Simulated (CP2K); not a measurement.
# CH2BrCl (bromochloromethane): PBE/DZVP-MOLOPT-SR-GTH (core potential)

Aim: the vertical ionisation energy of CH2BrCl (bromochloromethane) at PBE/DZVP-MOLOPT-SR-GTH (core potential), from 2 runs. 

The calculation is run with CP2K 2026.2.

3 further runs of the same task are left out: 2 that didn't finish, 1 set aside as unsound or not needed.

## 1. Starting point

CH2BrCl has 5 atoms, charge 0, and is taken as a singlet. As SMILES, `ClCBr`. The coordinates come from a PBE0-D4/def2-TZVP relaxation.

Bond lengths: Cl1–C2 1.755 Å, C2–Br3 1.930 Å, C2–H4 1.085 Å, C2–H5 1.085 Å. Angles: Cl1–C2–Br3 113.3°, Cl1–C2–H4 108.8°, Cl1–C2–H5 108.8°, Br3–C2–H4 107.1°, Br3–C2–H5 107.1°, H4–C2–H5 111.8°.

## 2. A single-point energy at PBE/DZVP-MOLOPT-SR-GTH (core potential)

Contents of calc.inp:

```
&global
  project calc
  run_type ENERGY
  print_level MEDIUM
&end
&force_eval
  method QUICKSTEP
  &dft
    basis_set_file_name BASIS_MOLOPT
    potential_file_name GTH_POTENTIALS
    &qs
      method GPW
      eps_default 1.0E-10
    &end
    &mgrid
      cutoff 400
      rel_cutoff 50
      ngrids 4
    &end
    &poisson
      periodic NONE
      poisson_solver MULTIPOLE
    &end
    &scf
      scf_guess ATOMIC
      eps_scf 1.0E-06
      max_scf 150
      added_mos 5
      &diagonalization
        algorithm STANDARD
      &end
      &mixing
        method DIRECT_P_MIXING
        alpha 0.4
      &end
    &end
    &xc
      &xc_functional PBE
      &end
    &end
    &print
      &moments
        periodic F
        reference COM
        max_moment 1
      &end
      &mo ON
        energies T
        occupation_numbers T
        ndigits 6
        &each
          qs_scf 0
        &end
        add_last NUMERIC
      &end
      &hirshfeld OFF
      &end
    &end
  &end
  &subsys
    &cell
      abc 9.9 8.7 9.1
      periodic NONE
    &end
    &coord
      UNIT bohr
      Cl    -3.0522100     0.2996917     0.9806167
      C      0.0009071     0.0931257    -0.2996350
      Br     2.4801711    -1.1378041     2.0749004
      H      0.6011597     1.9645404    -0.8821619
      H     -0.0300466    -1.2195537    -1.8737201
    &end
    &topology
      &center_coordinates
      &end
    &end
    &kind Cl
      basis_set DZVP-MOLOPT-SR-GTH-q7
      potential GTH-PBE-q7
    &end
    &kind C
      basis_set DZVP-MOLOPT-SR-GTH-q4
      potential GTH-PBE-q4
    &end
    &kind Br
      basis_set DZVP-MOLOPT-SR-GTH-q7
      potential GTH-PBE-q7
    &end
    &kind H
      basis_set DZVP-MOLOPT-SR-GTH-q1
      potential GTH-PBE-q1
    &end
  &end
&end
```

Run with:

```bash
$ OMP_NUM_THREADS=1 cp2k.psmp -i calc.inp > calc.out 2>&1
```

What it wrote, cut to the lines that bear on the results:

```text
CP2K| version string:                                       CP2K version 2026.2
[...]
 GLOBAL| Method name                                                        CP2K
[...]
 GLOBAL| Run type                                                         ENERGY
[...]
 DFT| Spin restricted Kohn-Sham (RKS) calculation                            RKS
 DFT| Multiplicity                                                             1
[...]
 DFT| Charge                                                                   0
[...]
 FUNCTIONAL| PBE:
 QS| Method:                                                                 GPW
[...]
 QS| Density cutoff [a.u.]:                                                200.0
[...]
 QS| Relative density cutoff [a.u.]:                                        25.0
[...]
                             - Atoms:                                          5
[...]
                             - Spherical basis functions:                     49
[...]
 Number of electrons:                                                         20
[...]
     1 P_Mix/Diag. 0.40E+00    0.7     0.89216189       -35.0206317320 -3.50E+01
[...]
    12 DIIS/Diag.  0.11E-05    0.8     0.00000091       -35.2636869576 -4.91E-12
  *** SCF run converged in    12 steps ***
[...]
  Overlap energy of the core charge distribution:               0.00000073700482
  Self energy of the core charge distribution:                -77.51501323570997
  Core Hamiltonian energy:                                     19.10509224816041
  Hartree energy:                                              31.10696710637870
  Exchange-correlation energy:                                 -7.96073381346390
  Total energy:                                               -35.26368695762995
[...]
                     Mulliken Population Analysis
 #  Atom  Element  Kind  Atomic population                           Net charge
       1     Cl       1          6.975924                              0.024076
       2     C        2          4.213491                             -0.213491
       3     Br       3          7.040436                             -0.040436
       4     H        4          0.884992                              0.115008
       5     H        4          0.885158                              0.114842
 # Total charge                             20.000000                  0.000000
[...]
  Dipole moment [Debye]
    X=  0.1620996E+00 Y=  0.3858988E+00 Z= -0.1330703E+01  Total=      1.3949786
 ENERGY| Total FORCE_EVAL ( QS ) energy [hartree]            -35.263686957629950
[...]
```

It took 10 s on 1 thread of Arm Neoverse V2, shared host; peak memory 0.66 GiB.

## 3. The doublet cation

Contents of gas.inp:

```
&GLOBAL
  PROJECT gas
  RUN_TYPE ENERGY
  PRINT_LEVEL MEDIUM
&END GLOBAL
&FORCE_EVAL
  METHOD QS
  &DFT
    BASIS_SET_FILE_NAME BASIS_MOLOPT
    POTENTIAL_FILE_NAME GTH_POTENTIALS
    CHARGE 1
    MULTIPLICITY 2
    UKS T
    &QS
      METHOD GPW
      EPS_DEFAULT 1.0E-10
    &END QS
    # plane-wave cutoff in Ry
    &MGRID
      CUTOFF 400
      REL_CUTOFF 50
      NGRIDS 4
    &END MGRID
    # no periodic images
    &POISSON
      PERIODIC NONE
      POISSON_SOLVER MULTIPOLE
    &END POISSON
    # SCF settings
    &SCF
      SCF_GUESS ATOMIC
      EPS_SCF 1.0E-06
      MAX_SCF 50
      &OT
        MINIMIZER CG
        PRECONDITIONER FULL_ALL
      &END OT
      &OUTER_SCF
        EPS_SCF 1.0E-06
        MAX_SCF 8
      &END OUTER_SCF
    &END SCF
    # functional
    &XC
      &XC_FUNCTIONAL PBE
      &END XC_FUNCTIONAL
    &END XC
    # extra output
    &PRINT
      &MOMENTS
        PERIODIC F
        REFERENCE COM
        MAX_MOMENT 1
      &END MOMENTS
      &MO_CUBES
        NLUMO 3
        NHOMO -1
        WRITE_CUBE F
      &END MO_CUBES
      &HIRSHFELD OFF
      &END HIRSHFELD
    &END PRINT
  &END DFT
  &SUBSYS
    # vacuum box
    &CELL
      ABC 9.9 8.7 9.1
      PERIODIC NONE
    &END CELL
    &COORD
      UNIT bohr
      Cl    -3.0522100     0.2996917     0.9806167
      C      0.0009071     0.0931257    -0.2996350
      Br     2.4801711    -1.1378041     2.0749004
      H      0.6011597     1.9645404    -0.8821619
      H     -0.0300466    -1.2195537    -1.8737201
    &END COORD
    &TOPOLOGY
      &CENTER_COORDINATES
      &END CENTER_COORDINATES
    &END TOPOLOGY
    &KIND Cl
      BASIS_SET DZVP-MOLOPT-SR-GTH-q7
      POTENTIAL GTH-PBE-q7
    &END KIND
    &KIND C
      BASIS_SET DZVP-MOLOPT-SR-GTH-q4
      POTENTIAL GTH-PBE-q4
    &END KIND
    &KIND Br
      BASIS_SET DZVP-MOLOPT-SR-GTH-q7
      POTENTIAL GTH-PBE-q7
    &END KIND
    &KIND H
      BASIS_SET DZVP-MOLOPT-SR-GTH-q1
      POTENTIAL GTH-PBE-q1
    &END KIND
  &END SUBSYS
&END FORCE_EVAL
```

Run with:

```bash
$ OMP_NUM_THREADS=1 cp2k.psmp -i gas.inp > gas.out 2>&1
```

What it wrote, cut to the lines that bear on the results:

```text
CP2K| version string:                                       CP2K version 2026.2
[...]
 GLOBAL| Method name                                                        CP2K
[...]
 GLOBAL| Run type                                                         ENERGY
[...]
 DFT| Spin unrestricted (spin-polarized) Kohn-Sham calculation               UKS
 DFT| Multiplicity                                                             2
[...]
 DFT| Charge                                                                   1
[...]
 FUNCTIONAL| PBE:
 QS| Method:                                                                 GPW
[...]
 QS| Density cutoff [a.u.]:                                                200.0
[...]
 QS| Relative density cutoff [a.u.]:                                        25.0
[...]
                             - Atoms:                                          5
[...]
                             - Spherical basis functions:                     49
[...]
 Number of electrons:                                                         10
[...]
     1 OT CG       0.15E+00    1.2     0.10144996       -33.3286307570 -3.33E+01
[...]
    14 OT CG       0.28E+00    1.3     0.00000078       -34.8898908458 -1.80E-10
  *** SCF run converged in    14 steps ***
[...]
  Overlap energy of the core charge distribution:               0.00000073700482
  Self energy of the core charge distribution:                -77.51501323570997
  Core Hamiltonian energy:                                     18.72670627206769
  Hartree energy:                                              31.51649181282892
  Exchange-correlation energy:                                 -7.61807643197379
  Total energy:                                               -34.88989084578233
[...]
  Dipole moment [Debye]
    X= -0.8059424E+00 Y=  0.8000758E+00 Z= -0.2051109E+01  Total=      2.3445068
[...]
 HOMO - LUMO gap [eV] :    0.153674
 ENERGY| Total FORCE_EVAL ( QS ) energy [hartree]            -34.889890845782325
[...]
```

It took 2.2 min on 1 thread of Arm Neoverse V2, shared host; peak memory 0.84 GiB.

## 4. Results

At PBE/DZVP-MOLOPT-SR-GTH (core potential):

```
                                          quantity         value
                     singlet CH2BrCl: total energy  -35.26369 Eh
                    singlet CH2BrCl: dipole moment        1.39 D
                      singlet CH2BrCl: HOMO energy      -6.80 eV
                      singlet CH2BrCl: LUMO energy      -1.39 eV
                    singlet CH2BrCl: HOMO–LUMO gap       5.42 eV
                      doublet cation: total energy  -34.88989 Eh
doublet cation: HOMO energy (highest over α and β)     -13.64 eV
 doublet cation: LUMO energy (lowest over α and β)     -13.49 eV
                              doublet cation: ⟨S²⟩         0.751
vertical ionisation energy (to the doublet cation)     10.172 eV
```

**Reading.** Removing an electron at fixed nuclei costs 10.17 eV (235 kcal/mol). The negative HOMO energy of the first species, 6.80 eV, lies 3.37 eV below that difference.
